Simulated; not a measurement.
# TaAl3O: what a guessed cell relaxes into, part 4 of 4

Where does this trial cell of TaAl3O go when cell and atoms are let free?

DFT PBE, scalar-relativistic, plane waves, PAW.

## 7. Changing settings: f_tol 0.05, max_displacement 0.1

File input.yaml:

```yaml
crystal:
  lattice:
    - [5.1079562166, 0.0, 0.0]
    - [0.0, 5.1079562166, 0.0]
    - [0.0, 0.0, 5.1079562166]
  atoms:
    - { symbol: Ta, position: [0.5, 0.5, 0.5], spin: 1.01 }
    - { symbol: Al, position: [0.5, 0.5, 0.0], spin: 0.13 }
    - { symbol: Al, position: [0.0, 0.5, 0.5], spin: 0.13 }
    - { symbol: Al, position: [0.5, 0.0, 0.5], spin: 0.13 }
    - { symbol: O, position: [0.0, 0.0, 0.0], spin: 1.56 }
basis:
  ecutwfc: 420
kpoints:
  mp_grid: { grid: [8, 8, 8] }
hamiltonian:
  xc: pbe
scf:
  occupations: { method: gaussian, width: 0.1 }
output:
  forces: true
  eigenvalues: true
  stress: true
magnetization:
  spin_polarized: true
relax:
  adjacent_minimum: "off"
  f_tol: 0.05
  max_steps: 80
  cell: { stress_tol: 0.05 }
  max_displacement: 0.1
```

Run with:

```console
dft run input.yaml --threads 1 --pin off --max-ram 2560MiB --backend cpu --events-out ev --progress --plain --runs-dir out
```

The log of the run:

```text
Warning: RAYON_NUM_THREADS=1 ignored (pool sized by the plan → 1); use --threads N
Engine: dft, aarch64-unknown-linux-gnu
Pseudopotentials: kind: paw
Pseudopotential: Ta, paw, valence charge 13, recommended cutoff 420 eV (normal), Ta.paw
Pseudopotential: Al, paw, valence charge 3, recommended cutoff 420 eV (normal), Al.paw
Pseudopotential: O, paw, valence charge 6, recommended cutoff 420 eV (normal), O.paw
Functional definition: PBE
  parameter kappa = 0.804
  parameter beta = 0.06672455060314922
  exchange = pbe_x(kappa = kappa, mu = beta*pi^2/3)
  correlation = pbe_c(beta = beta)
Crystal: 5 atoms, lattice volume = 133.273 Å³
Basis set: ecut = 420 eV, 2553 PW (Γ), exchange–correlation on 72×72×72 points (8 copies of the dense FFT grid, shifted against one another)
Bands: 21, of which v1, the nominal top of the filled ones, is band 14 counted from 1 (13 counted from 0)
Symmetry: 48 space group operations
Space group: Pm-3m (ITA 221), of the structure as read, at distance tolerance 5.1e-5 Å
Magnetic group: BNS 221.92 (UNI 1594), of the structure as read, at distance tolerance 5.1e-5 Å
k-points: 35 of 512
Non-local potential: Ta, projectors of the file, l = 0: 3, l = 1: 2, l = 2: 2, l = 3: 1
Non-local potential: Al, projectors of the file, l = 0: 2, l = 1: 2, l = 2: 1
Non-local potential: O, projectors of the file, l = 0: 2, l = 1: 2, l = 2: 1
PAW form: soft (Blöchl's): semilocal exchange-correlation on the pseudo side does not see the compensation charge
PAW one-centre angular grid: Ta, 590 points (default); XC on 64 Gauss nodes
PAW one-centre angular grid: Al, 110 points (default); XC on 64 Gauss nodes
PAW one-centre angular grid: O, 110 points (default); XC on 64 Gauss nodes
Starting moments: Σ|m| = 2.96 μB on 5 of 5 sites
Initial wavefunctions: pseudopotential atomic-orbital guess
Functional: x = pbe(κ = 0.804, μ = 0.2195149727645171), c = pbe(β = 0.06672455060314922)
SCF iter   1: F=—  HF=-12103.216820 eV  |F-HF|=—  |Δ(HF+E_count)|=         —  Δρ=8.51e-2 (↑5.87e-2 ↓8.51e-2)  dr2=6.34e1  dr2_m=3.14e-1  M=3.541 μB ∫|m|=3.553 μB  β_m=0.30  ethr=3.10e-3  ⟨swp⟩=6.7  Hψ=7927  notcnv=0
Mixer restart at iter 1: flushing history
preconditioner: auto → Kerker (q_TF=auto, 2.104 Å⁻¹)  [metal: Δε(μ)=0.013 eV  Ē_g=6.254 eV  σ=0.100 eV  W_gap=0.07  n_scr=18 (ndim 8)  ℏωp=14.4 eV  f_vac=0.000  D(μ)=7.37/eV (n_scr^D=80)]
spin=Collinear: Kerker preconditioning applied to the charge; magnetization (m = ρ↑ − ρ↓) channel mixes plain (no charge-response kernel on spin).
SCF iter   2: F=—  HF=-12105.186896 eV  |F-HF|=—  |Δ(HF+E_count)|=    1.97e0  Δρ=5.22e-2 (↑2.75e-2 ↓5.22e-2)  dr2=2.43e1  dr2_m=6.88e-1  M=3.669 μB ∫|m|=3.688 μB  β_m=0.47  ethr=3.10e-3  ⟨swp⟩=4.2  Hψ=3990  notcnv=0  defer=115
SCF iter   3: F=—  HF=-12101.795379 eV  |F-HF|=—  |Δ(HF+E_count)|=    3.39e0  Δρ=1.50e-2 (↑1.50e-2 ↓1.33e-2)  dr2=1.92e0  dr2_m=3.85e-2  M=3.548 μB ∫|m|=3.610 μB  β_m=0.55  ethr=3.10e-3  ⟨swp⟩=4.2  Hψ=4038  notcnv=0  defer=118
SCF iter   4: F=—  HF=-12102.061737 eV  |F-HF|=—  |Δ(HF+E_count)|=   2.66e-1  Δρ=1.96e-2 (↑7.19e-3 ↓1.96e-2)  dr2=5.09e-1  dr2_m=1.56e-1  M=3.358 μB ∫|m|=3.442 μB  β_m=0.77  ethr=3.10e-3  ⟨swp⟩=2.4  Hψ=3173  notcnv=0  defer=96
SCF iter   5: F=—  HF=-12102.945521 eV  |F-HF|=—  |Δ(HF+E_count)|=   8.84e-1  Δρ=7.58e-3 (↑3.97e-3 ↓7.58e-3)  dr2=1.11e-1  dr2_m=3.31e-2  M=3.254 μB ∫|m|=3.333 μB  β_m=0.89  ethr=1.82e-3  ⟨swp⟩=2.6  Hψ=2797  notcnv=0  defer=98
SCF iter   6: F=—  HF=-12102.975352 eV  |F-HF|=—  |Δ(HF+E_count)|=         —  Δρ=1.67e-3 (↑1.67e-3 ↓1.34e-3)  dr2=7.72e-3  dr2_m=1.62e-3  M=3.395 μB ∫|m|=3.464 μB  β_m=0.89  ethr=3.96e-4  ⟨swp⟩=2.5  Hψ=3038  notcnv=0  defer=94
Mixer restart at iter 6: flushing history
SCF iter   7: F=—  HF=-12102.979817 eV  |F-HF|=—  |Δ(HF+E_count)|=   4.46e-3  Δρ=7.32e-4 (↑7.32e-4 ↓6.86e-4)  dr2=1.19e-3  dr2_m=4.28e-4  M=3.437 μB ∫|m|=3.507 μB  β_m=0.94  ethr=2.76e-5  ⟨swp⟩=2.0  Hψ=2216  notcnv=0  defer=94
SCF iter   8: F=—  HF=-12102.981029 eV  |F-HF|=—  |Δ(HF+E_count)|=   1.21e-3  Δρ=1.95e-4 (↑1.70e-4 ↓1.95e-4)  dr2=1.45e-4  dr2_m=2.01e-5  M=3.456 μB ∫|m|=3.527 μB  β_m=0.97  ethr=4.24e-6  ⟨swp⟩=2.2  Hψ=2138  notcnv=0  defer=94
SCF iter   9: F=—  HF=-12102.981174 eV  |F-HF|=—  |Δ(HF+E_count)|=   1.44e-4  Δρ=1.62e-4 (↑7.31e-5 ↓1.62e-4)  dr2=5.26e-5  dr2_m=1.29e-5  M=3.460 μB ∫|m|=3.533 μB  β_m=0.99  ethr=5.18e-7  ⟨swp⟩=2.0  Hψ=2065  notcnv=0  defer=94
SCF iter  10: F=—  HF=-12102.981023 eV  |F-HF|=—  |Δ(HF+E_count)|=   1.51e-4  Δρ=1.09e-4 (↑1.09e-4 ↓6.56e-5)  dr2=2.29e-5  dr2_m=1.30e-6  M=3.463 μB ∫|m|=3.535 μB  β_m=0.91  ethr=1.88e-7  ⟨swp⟩=2.0  Hψ=2139  notcnv=0  defer=94
SCF iter  11: F=—  HF=-12102.981035 eV  |F-HF|=—  |Δ(HF+E_count)|=   1.21e-5  Δρ=1.96e-5 (↑1.36e-5 ↓1.96e-5)  dr2=1.51e-6  dr2_m=1.72e-7  M=3.464 μB ∫|m|=3.536 μB  β_m=0.93  ethr=8.18e-8  ⟨swp⟩=2.0  Hψ=2077  notcnv=0  defer=94
SCF iter  12: F=—  HF=-12102.981036 eV  |F-HF|=—  |Δ(HF+E_count)|=   1.51e-6  Δρ=9.76e-6 (↑4.22e-6 ↓9.76e-6)  dr2=3.15e-7  dr2_m=3.45e-8  M=3.465 μB ∫|m|=3.537 μB  β_m=0.97  ethr=5.40e-9  ⟨swp⟩=2.1  Hψ=2085  notcnv=0  defer=94
SCF iter  13: F=—  HF=-12102.981036 eV  |F-HF|=—  |Δ(HF+E_count)|=   2.23e-7  Δρ=3.09e-6 (↑1.96e-6 ↓3.09e-6)  dr2=1.30e-8  dr2_m=5.44e-9  M=3.464 μB ∫|m|=3.536 μB  β_m=0.98  ethr=1.12e-9  ⟨swp⟩=2.0  Hψ=2075  notcnv=0  defer=94
SCF iter  14: F=-12102.981036 eV  HF=-12102.981036 eV  |F-HF|=6.50e-9  |Δ(HF+E_count)|=   2.81e-8  Δρ=1.39e-6 (↑1.39e-6 ↓3.60e-7)  dr2=8.49e-9  dr2_m=4.56e-10  M=3.464 μB ∫|m|=3.536 μB  ethr=4.64e-11  ⟨swp⟩=6.9  Hψ=6676  notcnv=0
the search or the solves at the SCF's close seem to have found levels that the self-consistency loop had missed (the run counts 1). By its estimate they hold under 1e-12 electrons; where the run keeps them, the occupations were computed again with them
SCF 1 converged in 14 iterations: F = -12102.981036 eV  dr2 = 8.49e-9
relax step   1: F+E_penalty+E_count = -12102.98103644 eV  Δ(F+E_penalty+E_count) = +0.000e0 eV  max|allowed force component| = 6.892e-29 eV/Å  Δτ_max = 0.0000 Å  P = +0.335 GPa  Ω = 133.273 Å³  (14 SCF iters, dr2 threshold 1.00e-7 eV, accepted)
Crystal: 5 atoms, lattice volume = 134.418 Å³
Basis set: ecut = 420 eV, 2601 PW (Γ), exchange–correlation on 72×72×72 points (8 copies of the dense FFT grid, shifted against one another)
Initial density: handed on by an earlier stage of this run
Starting moments: Σ|m| = 2.96 μB on 5 of 5 sites; this step starts from the density that it was given
Initial wavefunctions: those handed on with the density
iter 1 solved again at ethr=2.46e-5 eV; its pass at ethr=3.10e-3 eV (dr2=6.90e-3 eV) is discarded
SCF iter   1: F=—  HF=-12102.980805 eV  |F-HF|=—  |Δ(HF+E_count)|=         —  Δρ=8.96e-4 (↑4.88e-4 ↓8.96e-4)  dr2=6.86e-3  dr2_m=1.17e-4  M=3.459 μB ∫|m|=3.531 μB  β_m=0.30  ethr=2.46e-5  ⟨swp⟩=1.0  Hψ=6872  notcnv=0
preconditioner: auto → Kerker (q_TF=auto, 2.101 Å⁻¹)  [metal: Δε(μ)=0.010 eV  Ē_g=4.756 eV  σ=0.100 eV  W_gap=0.05  n_scr=18 (ndim 8)  ℏωp=13.6 eV  f_vac=0.000  D(μ)=4.09/eV (n_scr^D=26)]
spin=Collinear: Kerker preconditioning applied to the charge; magnetization (m = ρ↑ − ρ↓) channel mixes plain (no charge-response kernel on spin).
SCF iter   2: F=—  HF=-12102.981513 eV  |F-HF|=—  |Δ(HF+E_count)|=   7.08e-4  Δρ=5.25e-4 (↑3.27e-4 ↓5.25e-4)  dr2=3.34e-3  dr2_m=5.78e-5  M=3.461 μB ∫|m|=3.533 μB  β_m=0.55  ethr=2.45e-5  ⟨swp⟩=1.0  Hψ=1470  notcnv=0
SCF iter   3: F=—  HF=-12102.981180 eV  |F-HF|=—  |Δ(HF+E_count)|=   3.33e-4  Δρ=2.75e-4 (↑1.42e-4 ↓2.75e-4)  dr2=1.69e-4  dr2_m=2.54e-5  M=3.467 μB ∫|m|=3.538 μB  β_m=0.71  ethr=1.19e-5  ⟨swp⟩=2.3  Hψ=1901  notcnv=0
SCF iter   4: F=—  HF=-12102.981361 eV  |F-HF|=—  |Δ(HF+E_count)|=   1.80e-4  Δρ=2.09e-4 (↑7.57e-5 ↓2.09e-4)  dr2=5.30e-5  dr2_m=2.19e-5  M=3.468 μB ∫|m|=3.539 μB  β_m=0.85  ethr=6.02e-7  ⟨swp⟩=2.0  Hψ=2118  notcnv=0
SCF iter   5: F=—  HF=-12102.981392 eV  |F-HF|=—  |Δ(HF+E_count)|=   3.08e-5  Δρ=6.11e-5 (↑4.14e-5 ↓6.11e-5)  dr2=1.47e-5  dr2_m=4.78e-7  M=3.467 μB ∫|m|=3.538 μB  β_m=0.86  ethr=1.89e-7  ⟨swp⟩=2.0  Hψ=2181  notcnv=0
SCF iter   6: F=—  HF=-12102.981398 eV  |F-HF|=—  |Δ(HF+E_count)|=   6.58e-6  Δρ=2.62e-5 (↑9.14e-6 ↓2.62e-5)  dr2=1.89e-6  dr2_m=1.83e-7  M=3.466 μB ∫|m|=3.538 μB  β_m=0.93  ethr=5.24e-8  ⟨swp⟩=2.1  Hψ=2010  notcnv=0
SCF iter   7: F=—  HF=-12102.981399 eV  |F-HF|=—  |Δ(HF+E_count)|=   9.41e-7  Δρ=6.28e-6 (↑2.47e-6 ↓6.28e-6)  dr2=1.59e-7  dr2_m=1.11e-8  M=3.466 μB ∫|m|=3.538 μB  β_m=0.97  ethr=6.76e-9  ⟨swp⟩=2.2  Hψ=2081  notcnv=0
SCF iter   8: F=-12102.981399 eV  HF=-12102.981399 eV  |F-HF|=9.11e-8  |Δ(HF+E_count)|=   9.36e-8  Δρ=2.98e-6 (↑2.98e-6 ↓2.34e-6)  dr2=1.08e-7  dr2_m=1.44e-9  M=3.466 μB ∫|m|=3.538 μB  ethr=5.69e-10  ⟨swp⟩=2.1  Hψ=4723  notcnv=0
SCF 2 converged in 8 iterations: F = -12102.981399 eV  dr2 = 1.08e-7
relax step   2: F+E_penalty+E_count = -12102.98139932 eV  Δ(F+E_penalty+E_count) = -3.629e-4 eV  max|allowed force component| = 4.339e-30 eV/Å  Δτ_max = 0.0000 Å  P = -0.010 GPa  Ω = 134.418 Å³  energy of the carried Pulay correction = -7.875e-4 eV  (8 SCF iters, dr2 threshold 2.80e-7 eV, accepted)
Initial wavefunctions: pseudopotential atomic-orbital guess (no wavefunctions were taken with the density)
iter 1 solved again at ethr=1.37e-7 eV; its pass at ethr=3.10e-3 eV (dr2=3.84e-5 eV) is discarded
SCF iter   1: F=—  HF=-12102.982085 eV  |F-HF|=—  |Δ(HF+E_count)|=         —  Δρ=4.77e-5 (↑3.54e-5 ↓4.77e-5)  dr2=3.89e-6  dr2_m=4.25e-7  M=3.466 μB ∫|m|=3.538 μB  β_m=0.65  ethr=1.37e-7  ⟨swp⟩=3.1  Hψ=11646  notcnv=0
preconditioner: auto → Kerker (q_TF=auto, 1.762 Å⁻¹)  [metal: Δε(μ)=0.002 eV  Ē_g=4.759 eV  σ=0.100 eV  W_gap=0.01  n_scr=18 (ndim 8)  ℏωp=13.6 eV  f_vac=0.000  D(μ)=4.06/eV (n_scr^D=26)]
spin=Collinear: Kerker preconditioning applied to the charge; magnetization (m = ρ↑ − ρ↓) channel mixes plain (no charge-response kernel on spin).
SCF iter   2: F=—  HF=-12102.982197 eV  |F-HF|=—  |Δ(HF+E_count)|=   1.11e-4  Δρ=3.07e-5 (↑2.11e-5 ↓3.07e-5)  dr2=2.44e-6  dr2_m=7.45e-8  M=3.467 μB ∫|m|=3.538 μB  β_m=0.35  ethr=1.39e-8  ⟨swp⟩=2.0  Hψ=2130  notcnv=0
SCF iter   3: F=—  HF=-12102.982193 eV  |F-HF|=—  |Δ(HF+E_count)|=   3.91e-6  Δρ=1.52e-5 (↑1.44e-5 ↓1.52e-5)  dr2=2.33e-7  dr2_m=2.73e-8  M=3.466 μB ∫|m|=3.538 μB  β_m=0.67  ethr=8.72e-9  ⟨swp⟩=2.0  Hψ=1970  notcnv=0
SCF iter   4: F=—  HF=-12102.982214 eV  |F-HF|=—  |Δ(HF+E_count)|=   2.09e-5  Δρ=1.14e-5 (↑4.17e-6 ↓1.14e-5)  dr2=2.82e-7  dr2_m=4.86e-8  M=3.467 μB ∫|m|=3.538 μB  β_m=0.67  ethr=8.34e-10  ⟨swp⟩=2.0  Hψ=2119  notcnv=0
SCF iter   5: F=—  HF=-12102.982215 eV  |F-HF|=—  |Δ(HF+E_count)|=   1.23e-6  Δρ=1.66e-6 (↑1.66e-6 ↓1.37e-6)  dr2=3.50e-9  dr2_m=5.47e-10  M=3.466 μB ∫|m|=3.538 μB  β_m=0.84  ethr=8.34e-10  ⟨swp⟩=1.9  Hψ=1914  notcnv=0
SCF iter   6: F=—  HF=-12102.982214 eV  |F-HF|=—  |Δ(HF+E_count)|=   1.09e-6  Δρ=3.39e-7 (↑3.39e-7 ↓3.38e-7)  dr2=1.07e-9  dr2_m=1.43e-11  M=3.466 μB ∫|m|=3.538 μB  β_m=0.92  ethr=1.25e-11  ⟨swp⟩=2.0  Hψ=2057  notcnv=0
SCF iter   7: F=—  HF=-12102.982214 eV  |F-HF|=—  |Δ(HF+E_count)|=   4.46e-9  Δρ=2.32e-7 (↑8.36e-8 ↓2.32e-7)  dr2=2.03e-10  dr2_m=1.40e-11  M=3.466 μB ∫|m|=3.538 μB  β_m=0.96  ethr=3.84e-12  ⟨swp⟩=2.1  Hψ=2019  notcnv=0
SCF iter   8: F=—  HF=-12102.982214 eV  |F-HF|=—  |Δ(HF+E_count)|=  4.37e-11  Δρ=5.91e-8 (↑1.66e-8 ↓5.91e-8)  dr2=1.07e-11  dr2_m=9.62e-13  M=3.466 μB ∫|m|=3.538 μB  β_m=0.98  ethr=1.00e-12  ⟨swp⟩=1.9  Hψ=1899  notcnv=0
SCF iter   9: F=—  HF=-12102.982214 eV  |F-HF|=—  |Δ(HF+E_count)|=  1.27e-11  Δρ=3.24e-8 (↑9.81e-9 ↓3.24e-8)  dr2=4.36e-12  dr2_m=2.99e-13  M=3.466 μB ∫|m|=3.538 μB  β_m=0.99  ethr=1.00e-12  ⟨swp⟩=1.0  Hψ=1470  notcnv=0
SCF iter  10: F=—  HF=-12102.982214 eV  |F-HF|=—  |Δ(HF+E_count)|=  5.46e-12  Δρ=1.49e-8 (↑5.10e-9 ↓1.49e-8)  dr2=8.11e-13  dr2_m=5.54e-14  M=3.466 μB ∫|m|=3.538 μB  β_m=0.88  ethr=1.00e-12  ⟨swp⟩=2.0  Hψ=3837  notcnv=0
SCF iter  11: F=-12102.982214 eV  HF=-12102.982214 eV  |F-HF|=3.64e-12  |Δ(HF+E_count)|=  1.82e-12  Δρ=3.44e-8 (↑3.18e-9 ↓3.44e-8)  dr2=3.46e-12  dr2_m=3.26e-13  M=3.466 μB ∫|m|=3.538 μB  ethr=1.00e-12  ⟨swp⟩=1.1  Hψ=3242  notcnv=0
SCF 3 converged in 11 iterations: F = -12102.982214 eV  dr2 = 3.46e-12
relax step   3: F+E_penalty+E_count = -12102.98221384 eV  Δ(F+E_penalty+E_count) = -8.145e-4 eV  max|allowed force component| = 3.359e-30 eV/Å  Δτ_max = 0.0000 Å  P = +0.000 GPa  Ω = 134.418 Å³  stress off target by 3.00e-4 GPa  SCF on the basis re-selected at this cell (its energy is not comparable with the rows above)  (11 SCF iters)
basis re-selected at this cell: Δ(F+E_penalty+E_count) = -8.145e-4 eV, ΔP = +0.010 GPa vs the last step (what re-selecting the basis moved, of the pressure what is left beyond the Pulay correction that the steps carried, after the strain that the cell walked since its last selection, with what the two solves' SCF thresholds leave and, on support functions, any second-order correction that the steps lacked; it is no measure of the basis error at this ecutwfc). This SCF's stress stands 3.00e-4 GPa from its target on what of the cell is left free (relax.cell.stress_tol is 5.00e-2 GPa) and its largest allowed force component is 3.36e-30 eV/Å (relax.f_tol is 5.00e-2 eV/Å): within both
SCF converged after 11 iterations
Magnetization: 3.4665 μB (15.7332 up, 12.2668 down)
Absolute magnetization: 3.5381 μB (∫|ρ↑−ρ↓|, with the PAW one-centre terms)
Spin contamination: 0.0481 ħ² per cell (⟨S²⟩ above its minimum at these occupations)
Per-site moments (μB) at R_I (Å): [(0.7355862685539315, 1.056525296067628), (0.08448470190778276, 1.056525296067628), (0.08448470190778254, 1.056525296067628), (0.08448470190778305, 1.056525296067628), (1.4133118550323143, 1.494152402689089)]
Free energy (F): -12102.982214 eV
Harris-Foulkes:  -12102.982214 eV  (|F-HF|=3.64e-12)
Internal energy: -12102.961938 eV  (E = F + TS)
E sigma→0 (E₀):  -12102.972076 eV
Entropy (-TS):   -0.020276 eV (-4.055 meV/atom)
Fermi energy:    3.155451 eV
--- Per-component energies (eV) ---
  E_band       = -312.955364
  E_kinetic    = 590.862856
  E_local      = -1869.644341  (includes V_loc(G=0)·N_el)
  E_nonlocal   = 100.443117
  E_hartree    = 697.512791
  E_xc         = -400.921030
  E_vxc        = -370.618731  (∫ρ·V_xc dr)
  E_paw        = -9956.011841  (= ΣΔE_a)
  E_vpaw       = -159.026229  (= ΣTr[D̂ρ^β])
  E_aug_tail   = 0.002398  (compensation charges beyond the density's cutoff)
  E_ewald      = -1265.205888
  E_smearing   = -0.020276  (= −TS)
  E_closure    = 0.000000  (closes the sum)
  Σ components = -12102.982214   (vs F -12102.982214, Δ=0.00e0)
--- Forces (eV/Å), atoms counted from 1 ---
  atom   1  Ta     0.00000000    -0.00000000    -0.00000000
  atom   2  Al    -0.00000000    -0.00000000    -0.00000000
  atom   3  Al    -0.00000000     0.00000000     0.00000000
  atom   4  Al     0.00000000     0.00000000     0.00000000
  atom   5  O      0.00000000    -0.00000000    -0.00000000
  max |Σ_I F_I| component: 4.24e-30 eV/Å
--- Stress (GPa, compression-positive) ---
        0.000300      -0.000000       0.000000
       -0.000000       0.000300      -0.000000
        0.000000      -0.000000       0.000300
  P = ⅓ Tr σ = 0.0003 GPa (0.003 kbar)
--- Band table (eV; the first three rows and the last of 70) ---
  k-point 0 ↑: bands = ["-63.6029", "-30.3309", "-30.3309", "-30.3309", "-13.7785", "-3.4993", "-0.2573", "-0.2573", "0.8130", "0.8130", "0.8130", "3.2509", "3.2509", "3.2509", "3.4164", "3.4164", "3.4164", "7.0279", "7.1996", "7.1996", "7.1996"]
  k-point 1 ↑: bands = ["-63.6029", "-30.3315", "-30.3309", "-30.3309", "-13.7781", "-3.4326", "-0.3188", "-0.2413", "0.8197", "0.8197", "0.8878", "2.9305", "3.1343", "3.1343", "3.4233", "3.4821", "3.4821", "6.7291", "7.1352", "7.3234", "7.3234"]
  k-point 2 ↑: bands = ["-63.6029", "-30.3329", "-30.3309", "-30.3309", "-13.7771", "-3.2569", "-0.4558", "-0.2016", "0.8364", "0.8364", "1.0348", "2.3339", "2.9631", "2.9631", "3.4402", "3.5342", "3.5342", "6.2266", "6.9435", "7.6371", "7.6371"]
  k-point 34 ↓: bands = ["-63.2082", "-29.7771", "-29.7771", "-29.7771", "-11.4733", "0.1922", "0.2813", "0.2813", "0.2813", "1.5324", "1.5324", "1.5324", "2.9148", "2.9148", "3.7798", "3.7798", "3.7798", "8.2306", "8.2306", "8.2306", "8.6703"]
--- Relaxed structure (2 steps of the walk, 2 accepted, 1 SCFs on fresh bases) ---
  F+E_penalty+E_count = -12102.98221384 eV   max|allowed force component| = 3.359e-30 eV/Å   (the final SCF, on the basis selected at the relaxed cell)
  cell:  # Å, volume = 134.4181 Å³
    - [5.1225468900248625, 2.0864241064195054e-34, 6.419766481290786e-35]
    - [2.0864241064195054e-34, 5.1225468900248625, 0.0]
    - [1.6049416203226965e-35, 0.0, 5.1225468900248625]
  atoms:
    - { symbol: Ta, position: [0.5, 0.5, 0.5] }
    - { symbol: Al, position: [0.5, 0.5, 1.1625557744397949e-35] }
    - { symbol: Al, position: [-1.0997149217673731e-35, 0.5, 0.5] }
    - { symbol: Al, position: [0.5, 2.733577091250328e-35, 0.5] }
    - { symbol: O, position: [6.12698313556108e-35, 5.3414724771558124e-36, -4.084655423707387e-36] }
```

Wall time 50 s (1 thread of Arm Neoverse V1, shared host); peak memory 0.48 GiB.

```
    run     ending  energy change  pressure (GPa)  gap (eV)  abs. moment (μB)  force (eV/Å)  cycles  time
 step 6  converged              0             0.0      0.00              3.54          0.00       -  52 s
variant  converged   0.0 meV/atom             0.0      0.00              3.54          0.00       -  50 s
```

The changed convergence setting and walk settings doesn't alter the result here (within 0.5 meV/atom).

## 8. Outcome

This closing draws on all 4 parts. Changes of volume or cell count from the first structure of part 1.

| quantity | value |
| --- | --- |
| symmetry at the end (tolerance 0.05 Å) | space group Pm-3m (No. 221) |
| conventional cell | a = 5.123 Å, b = 5.123 Å, c = 5.123 Å, α = 90.00°, β = 90.00°, γ = 90.00° |
| volume | 26.88 Å³/atom |
| energy over the elements (uncorrected; H, N, O, F and Cl as molecules) | +1.35 eV/atom |
| gap on the mesh | none (metal) |
| total moment | 3.47 μB/cell |

In words: The space group Pm-3m (No. 221) is kept, and the volume per atom grows by 109.0 % from the first guess. The formation energy is positive, so the separate elements lie lower. No finished test with a distortion of lower symmetry is shown, so the end may be a saddle point. The runs treat Ta without spin-orbit coupling. Other magnetic orders were not searched.
